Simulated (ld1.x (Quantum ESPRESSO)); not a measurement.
# Pseudopotential generation for Ac: TM, PBE, part 2 of 2

Aim: build the potential from the settings below, then test how well it stands in for the atom: other configurations, scattering, ghost states and the plane-wave cutoff that it needs.

ld1.x (Quantum ESPRESSO) 7.5; PBE, scalar-relativistic. The steps go on from the part before.

## Step 3: Testing the new file in other configurations

Ac.test.in

```
 &input
   title='Ac', zed=89., rel=1, dft='PBE', iswitch=2,
   config='[Rn] 5f-2 6d1 7s2 7p0'
 /
 &test
   file_pseudo='Ac.UPF', nconf=8,
   configts(1)='6d1 7s2 7p0',
   configts(2)='6d1 7s1 7p0',
   configts(3)='6d1 7s0 7p0',
   configts(4)='6d1 7s1.5 7p0',
   configts(5)='6d2 7s0 7p0',
   configts(6)='6d1.5 7s1.5 7p0',
   configts(7)='6d0 7s2 7p0',
   configts(8)='6d1 7s0 7p1'
 /
```

Run with:

```sh
$ ld1.x < Ac.test.in > Ac.test.out
```

Ac.test.out, the pseudopotential blocks:

```text
     ---------------------- Testing the pseudopotential ----------------------

     Ac
     scalar relativistic calculation

     atomic number is 89.00   valence charge is  3.00
     dft =PBE   lsd =0 sic =0 latt =0  beta=0.20 tr2=1.0E-14
     mesh =1289 r(mesh) = 100.62127 xmin = -7.00 dx = 0.01250

     n l     nl             e AE (Ry)        e PS (Ry)    De AE-PS (Ry)
     3 2     6D   1( 1.00)       -0.16552       -0.16552        0.00000
     1 0     7S   1( 2.00)       -0.28994       -0.28994        0.00000
     2 1     7P   1( 0.00)       -0.08705       -0.08706        0.00001

     eps = 1.8E-16  iter =  4

     Etot =  -51407.762214 Ry,  -25703.881107 Ha, -699438.236826 eV
     Etotps =    -5.156724 Ry,      -2.578362 Ha,     -70.160803 eV

     Ekin =       1.327438 Ry,       0.663719 Ha,      18.060720 eV
     Encl =      -2.973086 Ry,      -1.486543 Ha,     -40.450899 eV
     Ehrt =       1.981982 Ry,       0.990991 Ha,      26.966243 eV
     Ecxc =      -3.781531 Ry,      -1.890765 Ha,     -51.450349 eV
     (Ecc =      -2.588597 Ry,      -1.294298 Ha,     -35.219653 eV)
     Epseu=      -1.711527 Ry,      -0.855764 Ha,     -23.286518 eV

     ---------------------- End of pseudopotential test ----------------------

     ---------------------- Testing the pseudopotential ----------------------

     Ac
     scalar relativistic calculation

     atomic number is 89.00   valence charge is  3.00
     dft =PBE   lsd =0 sic =0 latt =0  beta=0.20 tr2=1.0E-14
     mesh =1289 r(mesh) = 100.62127 xmin = -7.00 dx = 0.01250

     n l     nl             e AE (Ry)        e PS (Ry)    De AE-PS (Ry)
     3 2     6D   1( 1.00)       -0.54736       -0.55025        0.00289
     1 0     7S   1( 1.00)       -0.63738       -0.63980        0.00243
     2 1     7P   1( 0.00)       -0.37786       -0.38195        0.00409

     eps = 1.1E-15  iter =  7

     Etot =  -51407.302175 Ry,  -25703.651087 Ha, -699431.977668 eV
     Etotps =    -4.695617 Ry,      -2.347808 Ha,     -63.887120 eV
     dEtot_ae =       0.460040 Ry
     dEtot_ps =       0.461107 Ry,   Delta E=      -0.001068 Ry

     Ekin =       1.367875 Ry,       0.683937 Ha,      18.610881 eV
     Encl =      -1.855021 Ry,      -0.927511 Ha,     -25.238847 eV
     Ehrt =       0.994895 Ry,       0.497447 Ha,      13.536233 eV
     Ecxc =      -3.484270 Ry,      -1.742135 Ha,     -47.405909 eV
     (Ecc =      -2.588597 Ry,      -1.294298 Ha,     -35.219653 eV)
     Epseu=      -1.719095 Ry,      -0.859547 Ha,     -23.389477 eV

     ---------------------- End of pseudopotential test ----------------------

     ---------------------- Testing the pseudopotential ----------------------

     Ac
     scalar relativistic calculation

     atomic number is 89.00   valence charge is  3.00
     dft =PBE   lsd =0 sic =0 latt =0  beta=0.20 tr2=1.0E-14
     mesh =1289 r(mesh) = 100.62127 xmin = -7.00 dx = 0.01250

     n l     nl             e AE (Ry)        e PS (Ry)    De AE-PS (Ry)
     3 2     6D   1( 1.00)       -0.98186       -0.99198        0.01012  !
     1 0     7S   1( 0.00)       -1.02311       -1.03139        0.00828  !
     2 1     7P   1( 0.00)       -0.70823       -0.74666        0.03843  !

     eps = 6.0E-18  iter =  7

     Etot =  -51406.475331 Ry,  -25703.237666 Ha, -699420.727891 eV
     Etotps =    -3.863408 Ry,      -1.931704 Ha,     -52.564338 eV
     dEtot_ae =       1.286883 Ry
     dEtot_ps =       1.293316 Ry,   Delta E=      -0.006433 Ry

     Ekin =       1.315897 Ry,       0.657948 Ha,      17.903690 eV
     Encl =      -0.776425 Ry,      -0.388212 Ha,     -10.563798 eV
     Ehrt =       0.303073 Ry,       0.151537 Ha,       4.123524 eV
     Ecxc =      -3.148657 Ry,      -1.574329 Ha,     -42.839666 eV
     (Ecc =      -2.588597 Ry,      -1.294298 Ha,     -35.219653 eV)
     Epseu=      -1.557296 Ry,      -0.778648 Ha,     -21.188088 eV

     ---------------------- End of pseudopotential test ----------------------

     ---------------------- Testing the pseudopotential ----------------------

     Ac
     scalar relativistic calculation

     atomic number is 89.00   valence charge is  3.00
     dft =PBE   lsd =0 sic =0 latt =0  beta=0.20 tr2=1.0E-14
     mesh =1289 r(mesh) = 100.62127 xmin = -7.00 dx = 0.01250

     n l     nl             e AE (Ry)        e PS (Ry)    De AE-PS (Ry)
     3 2     6D   1( 1.00)       -0.34897       -0.34988        0.00091
     1 0     7S   1( 1.50)       -0.45845       -0.45924        0.00079
     2 1     7P   1( 0.00)       -0.22664       -0.22731        0.00067

     eps = 4.8E-15  iter =  7

     Etot =  -51407.575664 Ry,  -25703.787832 Ha, -699435.698682 eV
     Etotps =    -4.969946 Ry,      -2.484973 Ha,     -67.619566 eV
     dEtot_ae =       0.186550 Ry
     dEtot_ps =       0.186777 Ry,   Delta E=      -0.000227 Ry

     Ekin =       1.359275 Ry,       0.679637 Ha,      18.493877 eV
     Encl =      -2.415963 Ry,      -1.207982 Ha,     -32.870852 eV
     Ehrt =       1.460229 Ry,       0.730114 Ha,      19.867422 eV
     Ecxc =      -3.639182 Ry,      -1.819591 Ha,     -49.513599 eV
     (Ecc =      -2.588597 Ry,      -1.294298 Ha,     -35.219653 eV)
     Epseu=      -1.734304 Ry,      -0.867152 Ha,     -23.596413 eV

     ---------------------- End of pseudopotential test ----------------------

     ---------------------- Testing the pseudopotential ----------------------

     Ac
     scalar relativistic calculation

     atomic number is 89.00   valence charge is  3.00
     dft =PBE   lsd =0 sic =0 latt =0  beta=0.20 tr2=1.0E-14
     mesh =1289 r(mesh) = 100.62127 xmin = -7.00 dx = 0.01250

     n l     nl             e AE (Ry)        e PS (Ry)    De AE-PS (Ry)
     3 2     6D   1( 2.00)       -0.49423       -0.49194       -0.00229
     1 0     7S   1( 0.00)       -0.59608       -0.59820        0.00213
     2 1     7P   1( 0.00)       -0.35020       -0.35205        0.00185

     eps = 4.5E-17  iter =  7

     Etot =  -51407.206475 Ry,  -25703.603238 Ha, -699430.675610 eV
     Etotps =    -4.597514 Ry,      -2.298757 Ha,     -62.552359 eV
     dEtot_ae =       0.555739 Ry
     dEtot_ps =       0.559210 Ry,   Delta E=      -0.003471 Ry

     Ekin =       2.229320 Ry,       1.114660 Ha,      30.331449 eV
     Encl =      -1.671166 Ry,      -0.835583 Ha,     -22.737376 eV
     Ehrt =       1.095303 Ry,       0.547652 Ha,      14.902362 eV
     Ecxc =      -3.621040 Ry,      -1.810520 Ha,     -49.266759 eV
     (Ecc =      -2.588597 Ry,      -1.294298 Ha,     -35.219653 eV)
     Epseu=      -2.629931 Ry,      -1.314966 Ha,     -35.782035 eV

     ---------------------- End of pseudopotential test ----------------------

     ---------------------- Testing the pseudopotential ----------------------

     Ac
     scalar relativistic calculation

     atomic number is 89.00   valence charge is  3.00
     dft =PBE   lsd =0 sic =0 latt =0  beta=0.20 tr2=1.0E-14
     mesh =1289 r(mesh) = 100.62127 xmin = -7.00 dx = 0.01250

     n l     nl             e AE (Ry)        e PS (Ry)    De AE-PS (Ry)
     3 2     6D   1( 1.50)       -0.14948       -0.14786       -0.00162
     1 0     7S   1( 1.50)       -0.27809       -0.27833        0.00024
     2 1     7P   1( 0.00)       -0.08201       -0.08256        0.00055

     eps = 9.2E-16  iter =  7

     Etot =  -51407.699073 Ry,  -25703.849536 Ha, -699437.377742 eV
     Etotps =    -5.092959 Ry,      -2.546480 Ha,     -69.293244 eV
     dEtot_ae =       0.063142 Ry
     dEtot_ps =       0.063764 Ry,   Delta E=      -0.000623 Ry

     Ekin =       1.694989 Ry,       0.847494 Ha,      23.061494 eV
     Encl =      -2.891114 Ry,      -1.445557 Ha,     -39.335604 eV
     Ehrt =       2.016368 Ry,       1.008184 Ha,      27.434085 eV
     Ecxc =      -3.826252 Ry,      -1.913126 Ha,     -52.058810 eV
     (Ecc =      -2.588597 Ry,      -1.294298 Ha,     -35.219653 eV)
     Epseu=      -2.086951 Ry,      -1.043475 Ha,     -28.394409 eV

     ---------------------- End of pseudopotential test ----------------------

     ---------------------- Testing the pseudopotential ----------------------

     Ac
     scalar relativistic calculation

     atomic number is 89.00   valence charge is  3.00
     dft =PBE   lsd =0 sic =0 latt =0  beta=0.20 tr2=1.0E-14
     mesh =1289 r(mesh) = 100.62127 xmin = -7.00 dx = 0.01250

     n l     nl             e AE (Ry)        e PS (Ry)    De AE-PS (Ry)
     3 2     6D   1( 0.00)       -0.60395       -0.61492        0.01097  !
     1 0     7S   1( 2.00)       -0.68132       -0.68521        0.00390
     2 1     7P   1( 0.00)       -0.40755       -0.42162        0.01407  !

     eps = 2.4E-15  iter =  8

     Etot =  -51407.385672 Ry,  -25703.692836 Ha, -699433.113714 eV
     Etotps =    -4.775750 Ry,      -2.387875 Ha,     -64.977390 eV
     dEtot_ae =       0.376542 Ry
     dEtot_ps =       0.380974 Ry,   Delta E=      -0.004432 Ry

     Ekin =       0.412937 Ry,       0.206468 Ha,       5.618290 eV
     Encl =      -2.043848 Ry,      -1.021924 Ha,     -27.807965 eV
     Ehrt =       0.913021 Ry,       0.456511 Ha,      12.422290 eV
     Ecxc =      -3.343732 Ry,      -1.671866 Ha,     -45.493788 eV
     (Ecc =      -2.588597 Ry,      -1.294298 Ha,     -35.219653 eV)
     Epseu=      -0.714129 Ry,      -0.357064 Ha,      -9.716217 eV

     ---------------------- End of pseudopotential test ----------------------

     ---------------------- Testing the pseudopotential ----------------------

     Ac
     scalar relativistic calculation

     atomic number is 89.00   valence charge is  3.00
     dft =PBE   lsd =0 sic =0 latt =0  beta=0.20 tr2=1.0E-14
     mesh =1289 r(mesh) = 100.62127 xmin = -7.00 dx = 0.01250

     n l     nl             e AE (Ry)        e PS (Ry)    De AE-PS (Ry)
     3 2     6D   1( 1.00)       -0.61364       -0.60222       -0.01142  !
     1 0     7S   1( 0.00)       -0.68941       -0.68291       -0.00651  !
     2 1     7P   1( 1.00)       -0.42600       -0.42358       -0.00242

     eps = 3.8E-16  iter = 13

     Etot =  -51407.040506 Ry,  -25703.520253 Ha, -699428.417490 eV
     Etotps =    -4.436793 Ry,      -2.218396 Ha,     -60.365641 eV
     dEtot_ae =       0.721708 Ry
     dEtot_ps =       0.719931 Ry,   Delta E=       0.001777 Ry

     Ekin =       1.585686 Ry,       0.792843 Ha,      21.574352 eV
     Encl =      -2.085096 Ry,      -1.042548 Ha,     -28.369183 eV
     Ehrt =       0.889844 Ry,       0.444922 Ha,      12.106940 eV
     Ecxc =      -3.410441 Ry,      -1.705220 Ha,     -46.401410 eV
     (Ecc =      -2.588597 Ry,      -1.294298 Ha,     -35.219653 eV)
     Epseu=      -1.416785 Ry,      -0.708392 Ha,     -19.276340 eV

     ---------------------- End of pseudopotential test ----------------------
```

Energies count from the reference configuration 6d1 7s2 7p0; the error is all-electron less pseudo.

```csv
valence configuration,charge,ΔE all-electron (eV),error AE − PS (meV)
6d1 7s1 7p0,+1,6.259,-15
6d1 7s0 7p0,+2,17.509,-88
6d1 7s1.5 7p0,+0.5,2.538,-3.1
6d2 7s0 7p0,+1,7.561,-47
6d1.5 7s1.5 7p0,0,0.859,-8.5
6d0 7s2 7p0,+1,5.123,-60
6d1 7s0 7p1,+1,9.819,+24
```

## Step 4: Logarithmic derivatives

Taken from the files of the generation run. The phase is arctan(r·u′/u) with u = r·R, unwrapped, with energies in Ry. A pole is an energy at which the radial function vanishes at the test radius. The pseudo phase is shifted by a multiple of π to meet the all-electron one at the reference energy. Levels narrower than the energy grid can be missing from the poles. The last column is the largest difference on the grid between −1 and +1 Ry.

| channel | radius (bohr) | reference (Ry) | poles AE | poles PS | window around the reference with phases within 0.05 rad (Ry) | largest difference near zero (rad) |
| --- | --- | --- | --- | --- | --- | --- |
| s | 4.39 | -0.29 | 0.38, 3.71 | 0.39, 3.21 | below 1.6 | 0.006 |
| p | 4.39 | -0.09 | -1.46, 1.19, 4.82 | 0.33, 1.92 | -1.3 to 0.0 | 2.930 |
| d | 4.39 | -0.17 | 0.10, 2.57 | 0.11, 3.25 | below 0.6 | 0.194 |
| f | 4.39 | 0.35 | 0.06, 1.80, 4.75 | 0.24, 2.74 | 0.3 to 0.5 | 2.900 |

Phases (rad) along the scan:

```tsv
E (Ry)	p AE	p PS	d AE	d PS
-2.00	1.384	-1.747	1.403	1.403
-1.52	1.038	-1.778	1.374	1.375
-1.04	-1.804	-1.830	1.321	1.324
-0.56	-1.927	-1.945	1.156	1.163
-0.08	-2.457	-2.457	-1.302	-1.299
0.40	-4.315	-5.085	-1.745	-1.717
0.88	-4.635	-7.565	-2.134	-1.940
1.36	-4.745	-7.763	-4.129	-2.970
1.84	-4.834	-7.844	-4.564	-4.351
2.32	-4.995	-7.902	-4.676	-4.575
2.80	-6.131	-7.972	-4.742	-4.661
3.28	-7.569	-8.145	-4.806	-4.716
3.76	-7.739	-10.236	-4.916	-4.768
4.24	-7.806	-10.861	-5.470	-4.857
4.72	-7.846	-10.959	-7.488	-5.502
```

## Step 5: Plane-wave convergence, by spherical Bessel functions

A separate test, outside the generator: the pseudo-atom's Hamiltonian at the reference potential is diagonalised in spherical Bessel functions j_l(qr) that vanish at 20 bohr, with q² up to the cutoff.

All-electron valence levels (Ry): 7s -0.2899, 6d -0.1655, 7p -0.0871. The lowest levels of each channel (Ry) by cutoff; the last column sums, over occupied levels, occupation times the distance from the level at 400 Ry. A positive value at high cutoff is not a bound level.

```tsv
cutoff (Ry)	s #1	s #2	d #1	f #1	p #1	Σ f·Δε (mRy)
8	-2.7010	-0.2898	-0.1647	0.0885	-0.0851	1.0
10	-2.7196	-0.2899	-0.1655	0.0885	-0.0862	0.2
12	-2.7296	-0.2899	-0.1655	0.0885	-0.0864	0.1
15	-2.7361	-0.2899	-0.1655	0.0885	-0.0866	0.0
400	-2.7410	-0.2899	-0.1655	0.0882	-0.0870	0.0
```

The sum stays within 10 mRy from 8 Ry and within 1 mRy from 10 Ry. The sum leaves out empty levels, which can need more. Ghost test: ghost state, bound below the all-electron valence or empty levels of the same l: s at -37.3 eV.

## Step 6: What came out

This closing draws on all 2 parts.

| quantity | value |
| --- | --- |
| cutoffs for 10 and 1 mRy, occupied levels | 8 Ry and 10 Ry |
| bound ghosts | s at -37.29 eV |
| largest test error (AE − PS) | -88 meV, for 6d1 7s0 7p0 |
| largest phase difference near zero energy, channels read | 2.930 rad |

In words: A bound ghost (s) makes it unfit for use: electrons can fall into a state that the atom doesn't have. The worst unpolarised test, 6d1 7s0 7p0, is off by 88 meV on 17.5 eV; by total energies transferability rates as fair. By its cutoff, 8 Ry for the looser tolerance, it is soft on the atom at that tolerance. The slowest occupied level is 6d: taken alone it needs 8 Ry to come within 1 mRy, against 6 Ry or less for 7s. Of the channels read, p scatters worst near zero energy, by up to 2.93 rad. A step near π is an extra or missing state, not a misfit of shape. The pseudo curves have a pole with no partner nearby in the atom's: p at 0.33 Ry. At positive energy that is a spurious or a displaced resonance.

The calculation behind this took 1.7 s on one thread of Arm Neoverse V2. The machine was shared with other jobs.
